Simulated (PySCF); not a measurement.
# C₅H₇O₄−: runs on many settings, part 2 of 2

PySCF 2.14.0. Atoms count from 0. The steps go on from the part before.

## (6) Indirect couplings: WP04/pcseg-1

What the job is given:

```
{"job": {"kind": "j", "xc": "WP04", "basis": "pcseg-1", "grid": 3}, "charge": -1, "multiplicity": 1}
O      1.483325    -1.746147     1.073126
C      1.670944    -0.615242     0.619484
O      2.417366     0.287770     1.016284
C      0.840801    -0.215589    -0.698343
C      0.213384     1.169005    -0.517950
C     -0.948101     1.021533     0.461953
O     -1.862913     0.030723     0.022935
C     -1.189779    -1.199227    -0.134363
O     -0.180676    -1.151067    -1.079643
H      1.545025    -0.215018    -1.538504
H      0.967210     1.842373    -0.109871
H     -0.158452     1.554921    -1.473211
H     -1.527284     1.945768     0.556678
H     -0.548949     0.738237     1.447615
H     -1.937520    -1.911555    -0.499159
H     -0.791978    -1.527540     0.841556
```

Level: WP04/pcseg-1 indirect spin-spin coupling, non-relativistic, gas phase.

What it wrote:

```text
coarse grid: 14120 points
cycle   1  E = -505.5115230212  dE =  1.473e+00  |g| = 1.621e+00  |ddm| = 4.240e+00
cycle   2  E = -504.1915742255  dE =  1.320e+00  |g| = 3.007e+00  |ddm| = 6.177e+00
cycle   3  E = -505.9777376303  dE = -1.786e+00  |g| = 3.553e-01  |ddm| = 5.405e+00
cycle   4  E = -505.9994916324  dE = -2.175e-02  |g| = 2.066e-01  |ddm| = 5.519e-01
cycle   5  E = -506.0066901314  dE = -7.198e-03  |g| = 8.890e-02  |ddm| = 2.123e-01
cycle   6  E = -506.0081323052  dE = -1.442e-03  |g| = 2.753e-02  |ddm| = 9.299e-02
cycle   7  E = -506.0082735039  dE = -1.412e-04  |g| = 7.815e-03  |ddm| = 2.861e-02
cycle   8  E = -506.0082853029  dE = -1.180e-05  |g| = 1.460e-03  |ddm| = 7.426e-03
cycle   9  E = -506.0082857403  dE = -4.374e-07  |g| = 3.882e-04  |ddm| = 1.974e-03
final grid: 195576 points
cycle  10  E = -506.1483235692  dE = -6.675e-05  |g| = 1.186e-02  |ddm| = 4.368e-02
cycle  11  E = -506.1482712271  dE =  5.234e-05  |g| = 2.037e-02  |ddm| = 2.311e-02
cycle  12  E = -506.1483516789  dE = -8.045e-05  |g| = 1.441e-03  |ddm| = 1.540e-02
cycle  13  E = -506.1483520861  dE = -4.071e-07  |g| = 4.081e-04  |ddm| = 1.498e-03
cycle  14  E = -506.1483521140  dE = -2.792e-08  |g| = 1.524e-04  |ddm| = 4.466e-04
cycle  15  E = -506.1483521183  dE = -4.336e-09  |g| = 4.484e-05  |ddm| = 1.755e-04
cycle  16  E = -506.1483521187  dE = -4.109e-10  |g| = 7.972e-06  |ddm| = 5.304e-05
converged SCF energy = -506.1483521187

Indirect spin-spin couplings (Hz)
  i      j    bonds     total        FC       PSO       DSO        SD
  0 O    9 H    3     -0.069    -0.121    -0.096     0.147         -
  0 O   10 H    4      0.246     0.065     0.008     0.173         -
  0 O   11 H    4     -0.380    -0.467    -0.131     0.219         -
  0 O   13 H    5     -0.210    -0.129     0.021    -0.102         -
  0 O   15 H    5      0.689     0.699     0.367    -0.377         -
  1 C    9 H    2     -3.338    -3.504    -0.196     0.362         -
  1 C   10 H    3      0.691     0.719    -0.340     0.312         -
  1 C   11 H    3      5.081     5.164     0.160    -0.244         -
  1 C   12 H    4     -0.227    -0.185     0.138    -0.179         -
  1 C   13 H    4      0.182    -0.116    -0.332     0.630         -
  1 C   14 H    4     -0.422    -0.303     0.131    -0.250         -
  1 C   15 H    4      0.231     0.092    -0.383     0.522         -
  2 O    9 H    3     -0.118    -0.130    -0.013     0.024         -
  2 O   10 H    4      0.388     0.280     0.374    -0.266         -
  3 C    9 H    1    168.062   167.096    -0.363     1.329         -
  3 C   10 H    2     -1.510    -1.700     0.006     0.184         -
  3 C   11 H    2     -3.009    -3.008    -0.109     0.108         -
  3 C   12 H    3      5.493     5.643     0.197    -0.348         -
  3 C   13 H    3      1.657     1.614    -0.198     0.240         -
  3 C   14 H    3      6.492     6.720     0.282    -0.510         -
  3 C   15 H    3      2.245     2.160    -0.139     0.224         -
  4 C    9 H    2     -2.165    -2.158    -0.055     0.049         -
  4 C   10 H    1    154.478   153.074     0.342     1.062         -
  4 C   11 H    1    148.603   146.898     0.634     1.071         -
  4 C   12 H    2     -1.607    -1.552    -0.010    -0.045         -
  4 C   13 H    2      0.157     0.109    -0.036     0.084         -
  4 C   14 H    4     -0.734    -0.576     0.252    -0.410         -
  4 C   15 H    4      0.773     0.795     0.063    -0.084         -
  5 C    9 H    3      5.652     5.784     0.240    -0.372         -
  5 C   10 H    2     -0.877    -0.989     0.053     0.059         -
  5 C   11 H    2     -3.514    -3.478    -0.076     0.040         -
  5 C   12 H    1    159.936   158.993    -0.118     1.061         -
  5 C   13 H    1    163.504   162.598    -0.257     1.163         -
  5 C   14 H    3      6.926     7.160     0.329    -0.564         -
  5 C   15 H    3      2.967     2.867    -0.076     0.175         -
  6 O    9 H    4     -0.287    -0.355    -0.146     0.214         -
  6 O   10 H    3     -2.287    -2.447    -0.068     0.228         -
  6 O   11 H    3     -0.546    -0.358    -0.154    -0.035         -
  6 O   12 H    2    -10.873   -10.235    -0.642     0.004         -
  6 O   13 H    2     -2.827    -2.363    -0.494     0.030         -
  6 O   14 H    2    -12.976   -12.870    -0.107     0.000         -
  6 O   15 H    2     -3.579    -3.615     0.017     0.019         -
  7 C    9 H    3      5.526     5.738     0.301    -0.513         -
  7 C   10 H    4     -0.308    -0.155     0.203    -0.356         -
  7 C   11 H    4     -0.157    -0.082     0.080    -0.156         -
  7 C   12 H    3      5.944     6.178     0.295    -0.530         -
  7 C   13 H    3      1.316     1.266    -0.145     0.195         -
  7 C   14 H    1    170.251   169.468    -0.460     1.242         -
  7 C   15 H    1    190.346   189.503    -0.510     1.352         -
  8 O    9 H    2    -11.509   -10.910    -0.522    -0.077         -
  8 O   10 H    3     -2.073    -2.175    -0.118     0.220         -
  8 O   11 H    3     -0.253    -0.092    -0.108    -0.052         -
  8 O   13 H    4     -0.326    -0.202    -0.199     0.076         -
  8 O   14 H    2    -12.524   -12.523     0.001    -0.002         -
  8 O   15 H    2     -2.754    -2.795     0.034     0.006         -
  9 H   10 H    3      0.812     0.787     0.196    -0.171         -
  9 H   11 H    3      3.721     3.509    -0.156     0.368         -
  9 H   12 H    4      0.610     1.157     1.190    -1.738         -
  9 H   13 H    4     -1.134    -0.579     1.064    -1.618         -
  9 H   14 H    4     -0.693    -0.063     1.337    -1.967         -
  9 H   15 H    4     -1.185    -0.549     1.140    -1.777         -
 10 H   11 H    2    -11.904   -11.602     1.624    -1.927         -
 10 H   12 H    3      0.913     0.967     0.295    -0.349         -
 10 H   13 H    3      1.075     0.811    -0.226     0.490         -
 10 H   14 H    5      0.216     0.897     1.298    -1.979         -
 10 H   15 H    5     -0.367    -0.008     0.656    -1.015         -
 11 H   12 H    3      2.759     2.680     0.038     0.041         -
 11 H   13 H    3      9.296    10.159     1.619    -2.481         -
 11 H   14 H    5     -0.321     0.130     0.794    -1.245         -
 11 H   15 H    5     -0.602    -0.022     1.103    -1.683         -
 12 H   13 H    2    -10.796   -10.413     1.410    -1.792         -
 12 H   14 H    4     -0.375     0.287     1.392    -2.053         -
 12 H   15 H    4     -1.083    -0.522     1.062    -1.623         -
 13 H   14 H    4     -1.267    -0.666     1.114    -1.715         -
 13 H   15 H    4      0.926     0.097    -1.681     2.509         -
 14 H   15 H    2     -7.633    -7.372     1.328    -1.589         -
```

Run time: 25 s. Hardware: 1 thread of Arm Neoverse V1, shared host; peak memory 0.83 GiB.

This basis has no tight s functions, so the Fermi-contact terms are rough.

A choice of the couplings up to four bonds, sorted by the number of bonds; isotopes 13C, 1H, 17O:

| pair | bonds | J (Hz) | Fermi contact (Hz) | dihedral (°) |
| --- | --- | --- | --- | --- |
| C7–H15 | 1 | 190.3 | 189.5 | – |
| C7–H14 | 1 | 170.3 | 169.5 | – |
| C3–H9 | 1 | 168.1 | 167.1 | – |
| C5–H13 | 1 | 163.5 | 162.6 | – |
| C5–H12 | 1 | 159.9 | 159.0 | – |
| C4–H10 | 1 | 154.5 | 153.1 | – |
| C4–H11 | 1 | 148.6 | 146.9 | – |
| O6–H14 | 2 | -13.0 | -12.9 | – |
| O8–H14 | 2 | -12.5 | -12.5 | – |
| H10–H11 | 2 | -11.9 | -11.6 | – |
| O8–H9 | 2 | -11.5 | -10.9 | – |
| O6–H12 | 2 | -10.9 | -10.2 | – |
| H12–H13 | 2 | -10.8 | -10.4 | – |
| H14–H15 | 2 | -7.6 | -7.4 | – |
| O6–H15 | 2 | -3.6 | -3.6 | – |
| C5–H11 | 2 | -3.5 | -3.5 | – |
| H11–H13 | 3 | 9.3 | 10.2 | -174 |
| C5–H14 | 3 | 6.9 | 7.2 | -178 |
| C3–H14 | 3 | 6.5 | 6.7 | 179 |
| C7–H12 | 3 | 5.9 | 6.2 | 180 |
| C5–H9 | 3 | 5.7 | 5.8 | 169 |
| C7–H9 | 3 | 5.5 | 5.7 | -177 |
| C3–H12 | 3 | 5.5 | 5.6 | -173 |
| C1–H11 | 3 | 5.1 | 5.2 | 167 |
| H9–H11 | 3 | 3.7 | 3.5 | 49 |
| H13–H14 | 4 | -1.3 | -0.7 | – |
| H9–H15 | 4 | -1.2 | -0.5 | – |
| H9–H13 | 4 | -1.1 | -0.6 | – |
| H12–H15 | 4 | -1.1 | -0.5 | – |

The spin-dipole term was not solved, so all couplings lack that part.

The response was solved for the nuclei of H alone, so couplings that need other nuclei can be missing.

Quadrupole couplings from the field gradients of the same density:

| atom | isotope | eQq/h (MHz) | η |
| --- | --- | --- | --- |
| O6 | 17O | 11.9 | 0.86 |
| O8 | 17O | 11.7 | 0.91 |
| O0 | 17O | 9.165 | 0.48 |
| O2 | 17O | 8.737 | 0.56 |

## (7) Side by side: electronic excitations

Excitations and ground-state properties, with basis size and wall time:

| run | lowest singlet (eV) | brightest (eV) | f | gap (eV) | α (Å³) | functions | time |
| --- | --- | --- | --- | --- | --- | --- | --- |
| OPBE/6-31G* | 5.24 | 6.70 | 0.008 | 5.15 | 9.30 | 140 | 42 s |
| PW91/def2-SVPD | 3.60 | 4.75 | 0.040 | 3.57 | 12.62 | 248 | 55 s |

## (8) Outcome

This closing draws on all 2 parts.

```
                                    quantity                                                                                      value
                lowest singlet (OPBE/6-31G*)                                                                5.24 eV (237 nm), f = 0.003
    brightest single state of those computed                                                               state 10, 6.70 eV, f = 0.008
                              lowest triplet                                                                                    4.99 eV
shieldings of C, H (PBE0/def2-SVPD, acetone)  C1 28.8, C7 106.5, C3 116.5, C5 130.8, C4 163.2, H15 25.9, H14 26.9, H9 27.5 ppm and more
largest coupling of the table (WP04/pcseg-1)                                                                   ¹J(C,H) C7–H15, 190.3 Hz
                 range of the lowest singlet                                                                            3.60 to 5.24 eV
               property runs in this session                                            5, of which 0 failed and 1 gave unsound results
```

In words: Single values in the summary come from the first run of each kind that ended normally (OPBE/6-31G*; PBE0/def2-SVPD; WP04/pcseg-1), which need not be the best level. The first singlet state (HOMO→LUMO 0.64, HOMO−1→LUMO 0.35) lies at 5.24 eV and is weak; of the 12 states computed, the strongest absorption comes from state 10 at 6.70 eV. The lowest triplet lies 0.25 eV below the lowest singlet (triplets in Tamm-Dancoff, singlets in full TDDFT). The lowest singlet lies above −ε(HOMO); no detachment energy was computed, so the anion's states may not be bound. The basis of OPBE/6-31G* has no diffuse functions, so Rydberg states are missing and the high states are unreliable. At PBE0/def2-SVPD: Shielding is most anisotropic at O0 (span 449 ppm, paramagnetic term -348 ppm). Of the pairs tabulated at WP04/pcseg-1, C7–H15 couples most strongly (190.3 Hz; Fermi contact 189.5 Hz). Couplings across rotatable bonds belong to this one conformer; where others are populated, the observed values are averages. The lowest singlet runs from 3.60 eV (PW91/def2-SVPD) to 5.24 eV (OPBE/6-31G*), while the orbital gap spans 3.57 to 5.15 eV. The lowest state need not be the same one in every run. The runs solved for a few states only, so the brightest column depends on that window. Couplings from bases without tight functions are rough. At OPBE/6-31G* the HOMO lies above zero (+0.71 eV), as often for anions in the gas phase: self-interaction error lifts it, or the electron is held by the finite basis alone; counter-ions and solvent are missing.
